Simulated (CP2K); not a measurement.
**PBE/TZV2P-MOLOPT-PBE-GTH (core potential) run of MoO3 (molybdenum trioxide)**

What is the vertical singlet–triplet gap of MoO3 (molybdenum trioxide) at PBE/TZV2P-MOLOPT-PBE-GTH (core potential)? 

The results are computed with CP2K 2026.2.

## Step 1: The molecule

MoO3 has 4 atoms, charge 0, and is taken as a singlet. As SMILES, `[O]=[Mo](=[O])=[O]`. The coordinates come from a PBE0-D4/def2-TZVP relaxation.

Bond lengths: O1–Mo2 1.692 Å, Mo2–O3 1.692 Å, Mo2–O4 1.692 Å. Angles: O1–Mo2–O3 110.3°, O1–Mo2–O4 110.3°, O3–Mo2–O4 110.3°.

## Step 2: The energy at PBE/TZV2P-MOLOPT-PBE-GTH (core potential)

File mol.inp:

```
&GLOBAL
  PROJECT mol
  RUN_TYPE ENERGY
  PRINT_LEVEL MEDIUM
&END GLOBAL

&FORCE_EVAL
  METHOD QS
  &DFT
    BASIS_SET_FILE_NAME BASIS_MOLOPT_UZH
    POTENTIAL_FILE_NAME POTENTIAL_UZH
    CHARGE 0
    MULTIPLICITY 1
    &QS
      METHOD GPW
      EPS_DEFAULT 1.0E-10
    &END QS
    &MGRID
      CUTOFF 400
      REL_CUTOFF 50
      NGRIDS 4
    &END MGRID
    &POISSON
      PERIODIC NONE
      POISSON_SOLVER MULTIPOLE
    &END POISSON
    &SCF
      SCF_GUESS ATOMIC
      EPS_SCF 1.0E-06
      MAX_SCF 40
      &OT ON
        MINIMIZER CG
        PRECONDITIONER FULL_ALL
      &END OT
      &OUTER_SCF
        EPS_SCF 1.0E-06
        MAX_SCF 5
      &END OUTER_SCF
    &END SCF
    &XC
      &XC_FUNCTIONAL PBE
      &END XC_FUNCTIONAL
    &END XC
    &PRINT
      &MOMENTS
        PERIODIC F
        REFERENCE COM
        MAX_MOMENT 1
      &END MOMENTS
      &MO_CUBES
        NLUMO 3
        NHOMO -1
        WRITE_CUBE F
      &END MO_CUBES
      &HIRSHFELD OFF
      &END HIRSHFELD
    &END PRINT
  &END DFT
  &SUBSYS
    &CELL
      ABC [angstrom] 9.5 8.6 9.4
      PERIODIC NONE
    &END CELL
    &COORD
      O      3.512500     3.937200     5.916950
      Mo     4.342400     3.750500     4.454150
      O      5.987500     3.479400     4.743250
      O      4.135300     5.120600     3.483050
    &END COORD
    &KIND O
      BASIS_SET TZV2P-MOLOPT-PBE-GTH-q6
      POTENTIAL GTH-PBE-q6
    &END KIND
    &KIND Mo
      BASIS_SET TZV2P-MOLOPT-PBE-GTH-q14
      POTENTIAL GTH-PBE-q14
    &END KIND
  &END SUBSYS
&END FORCE_EVAL
```

Started as:

```bash
$ OMP_NUM_THREADS=1 cp2k.psmp -i mol.inp > mol.out 2>&1
```

The log of the run:

```text
CP2K| version string:                                       CP2K version 2026.2
[...]
 GLOBAL| Method name                                                        CP2K
[...]
 GLOBAL| Run type                                                         ENERGY
[...]
 DFT| Spin restricted Kohn-Sham (RKS) calculation                            RKS
 DFT| Multiplicity                                                             1
[...]
 DFT| Charge                                                                   0
[...]
 FUNCTIONAL| PBE:
 QS| Method:                                                                 GPW
[...]
 QS| Density cutoff [a.u.]:                                                200.0
[...]
 QS| Relative density cutoff [a.u.]:                                        25.0
[...]
                             - Atoms:                                          4
[...]
                             - Spherical basis functions:                    129
[...]
 Number of electrons:                                                         32
[...]
     1 OT CG       0.15E+00    1.7     0.18755987      -111.9955519458 -1.12E+02
[...]
     8 OT CG       0.11E+00    1.6     0.00000018      -115.8682603767 -2.67E-10
  *** SCF run converged in     8 steps ***
[...]
  Overlap energy of the core charge distribution:               0.00000000977880
  Self energy of the core charge distribution:               -252.40798804976558
  Core Hamiltonian energy:                                     64.40110347457470
  Hartree energy:                                              90.37096378637672
  Exchange-correlation energy:                                -18.23233959763138
  Total energy:                                              -115.86826037666673
[...]
                     Mulliken Population Analysis
 #  Atom  Element  Kind  Atomic population                           Net charge
       1     O        1          6.420138                             -0.420138
       2     Mo       2         12.740697                              1.259303
       3     O        1          6.419635                             -0.419635
       4     O        1          6.419530                             -0.419530
 # Total charge                             32.000000                 -0.000000
[...]
  Dipole moment [Debye]
    X= -0.1741967E+01 Y= -0.3692848E+01 Z= -0.2244826E+01  Total=      4.6594873
[...]
 WARNING : did not converge in ot_eigensolver
 number of iterations          299  exceeded maximum
 current gradient / target gradient   5.5943385647585734E-005  /    1.0000000000000001E-005
[...]
 HOMO - LUMO gap [eV] :    2.158807
 ENERGY| Total FORCE_EVAL ( QS ) energy [hartree]           -115.868260376666726
[...]
```

Wall time 2.5 min (1 thread of Intel Xeon at 2.70GHz, shared host); peak memory 0.72 GiB.

## Step 3: The triplet at the same level

File run.inp:

```
&FORCE_EVAL
  METHOD QUICKSTEP
  &DFT
    BASIS_SET_FILE_NAME BASIS_MOLOPT_UZH
    POTENTIAL_FILE_NAME POTENTIAL_UZH
    MULTIPLICITY 3
    UKS T
    ! Quickstep
    &QS
      METHOD GPW
      EPS_DEFAULT 1.0E-10
    &END QS
    ! plane-wave cutoff in Ry
    &MGRID
      CUTOFF 400
      REL_CUTOFF 50
      NGRIDS 4
    &END MGRID
    &POISSON
      PERIODIC NONE
      POISSON_SOLVER MULTIPOLE
    &END POISSON
    &SCF
      SCF_GUESS ATOMIC
      EPS_SCF 1.0E-06
      MAX_SCF 50
      &OT
        MINIMIZER DIIS
        PRECONDITIONER FULL_ALL
      &END OT
      &OUTER_SCF
        EPS_SCF 1.0E-06
        MAX_SCF 8
      &END OUTER_SCF
    &END SCF
    &XC
      &XC_FUNCTIONAL PBE
      &END XC_FUNCTIONAL
    &END XC
    &PRINT
      &MOMENTS
        PERIODIC F
        REFERENCE COM
        MAX_MOMENT 1
      &END MOMENTS
      &MO_CUBES
        NLUMO 3
        NHOMO -1
        WRITE_CUBE F
      &END MO_CUBES
      &HIRSHFELD OFF
      &END HIRSHFELD
    &END PRINT
  &END DFT
  &SUBSYS
    &CELL
      ABC 9.5 8.6 9.4
      PERIODIC NONE
    &END CELL
    &COORD
      UNIT bohr
      O     -1.8292549    -0.2830810     2.3857792
      Mo    -0.2609712    -0.6358928    -0.3785121
      O      2.8478173    -1.1481976     0.1678077
      O     -0.6523335     1.9532209    -2.2136252
    &END COORD
    &TOPOLOGY
      &CENTER_COORDINATES
      &END CENTER_COORDINATES
    &END TOPOLOGY
    &KIND O
      BASIS_SET TZV2P-MOLOPT-PBE-GTH-q6
      POTENTIAL GTH-PBE-q6
    &END KIND
    &KIND Mo
      BASIS_SET TZV2P-MOLOPT-PBE-GTH-q14
      POTENTIAL GTH-PBE-q14
    &END KIND
  &END SUBSYS
&END FORCE_EVAL
&GLOBAL
  PROJECT_NAME run
  RUN_TYPE ENERGY
  PRINT_LEVEL MEDIUM
&END GLOBAL
```

Started as:

```bash
$ OMP_NUM_THREADS=1 cp2k.psmp -i run.inp > run.out 2>&1
```

The log of the run (excerpt; [...] marks lines left out):

```text
CP2K| version string:                                       CP2K version 2026.2
[...]
 GLOBAL| Method name                                                        CP2K
[...]
 GLOBAL| Run type                                                         ENERGY
[...]
 DFT| Spin unrestricted (spin-polarized) Kohn-Sham calculation               UKS
 DFT| Multiplicity                                                             3
[...]
 DFT| Charge                                                                   0
[...]
 FUNCTIONAL| PBE:
 QS| Method:                                                                 GPW
[...]
 QS| Density cutoff [a.u.]:                                                200.0
[...]
 QS| Relative density cutoff [a.u.]:                                        25.0
[...]
                             - Atoms:                                          4
[...]
                             - Spherical basis functions:                    129
[...]
 Number of electrons:                                                         17
[...]
     1 OT DIIS     0.15E+00    3.2     0.08828384      -111.8686843023 -1.12E+02
[...]
    18 OT DIIS     0.15E+00    2.9     0.00000087      -115.7872794086 -2.06E-09
  *** SCF run converged in    18 steps ***
[...]
  Overlap energy of the core charge distribution:               0.00000000977881
  Self energy of the core charge distribution:               -252.40798804976558
  Core Hamiltonian energy:                                     64.43426194868857
  Hartree energy:                                              90.36606879331134
  Exchange-correlation energy:                                -18.17962211065288
  Total energy:                                              -115.78727940863975
[...]
                     Mulliken Population Analysis
 #  Atom  Element  Kind  Atomic population (alpha,beta) Net charge  Spin moment
       1     O        1         3.374073     2.988661    -0.362734     0.385412
       2     Mo       2         6.876965     6.037281     1.085755     0.839684
       3     O        1         3.373781     2.989296    -0.363077     0.384485
       4     O        1         3.375181     2.984762    -0.359944     0.390419
[...]
  Dipole moment [Debye]
    X= -0.6640743E+00 Y= -0.1352450E+01 Z= -0.8584944E+00  Total=      1.7341072
[...]
 HOMO - LUMO gap [eV] :    0.319563
 ENERGY| Total FORCE_EVAL ( QS ) energy [hartree]           -115.787279408639748
[...]
```

It took 3.6 min on 1 thread of Intel Xeon at 2.70GHz, shared host; peak memory 0.89 GiB.

## Step 4: Summary of results

At PBE/TZV2P-MOLOPT-PBE-GTH (core potential):

| quantity | value |
| --- | --- |
| singlet: total energy | -115.86826 Eh |
| singlet: dipole moment | 4.66 D |
| singlet: HOMO energy | -7.47 eV |
| singlet: LUMO energy | -5.31 eV |
| singlet: HOMO–LUMO gap | 2.16 eV |
| triplet: total energy | -115.78728 Eh |
| triplet: dipole moment | 1.73 D |
| triplet: HOMO energy (highest over α and β) | -5.51 eV |
| triplet: ⟨S²⟩ | 2.012 |
| vertical energy of the triplet above the singlet | 2.204 eV |

In words: At this shape the triplet lies 2.20 eV (213 kJ/mol) above the singlet. Mulliken charges (triplet) run from -0.36 on O3 to +1.09 on Mo2; they depend strongly on the basis.
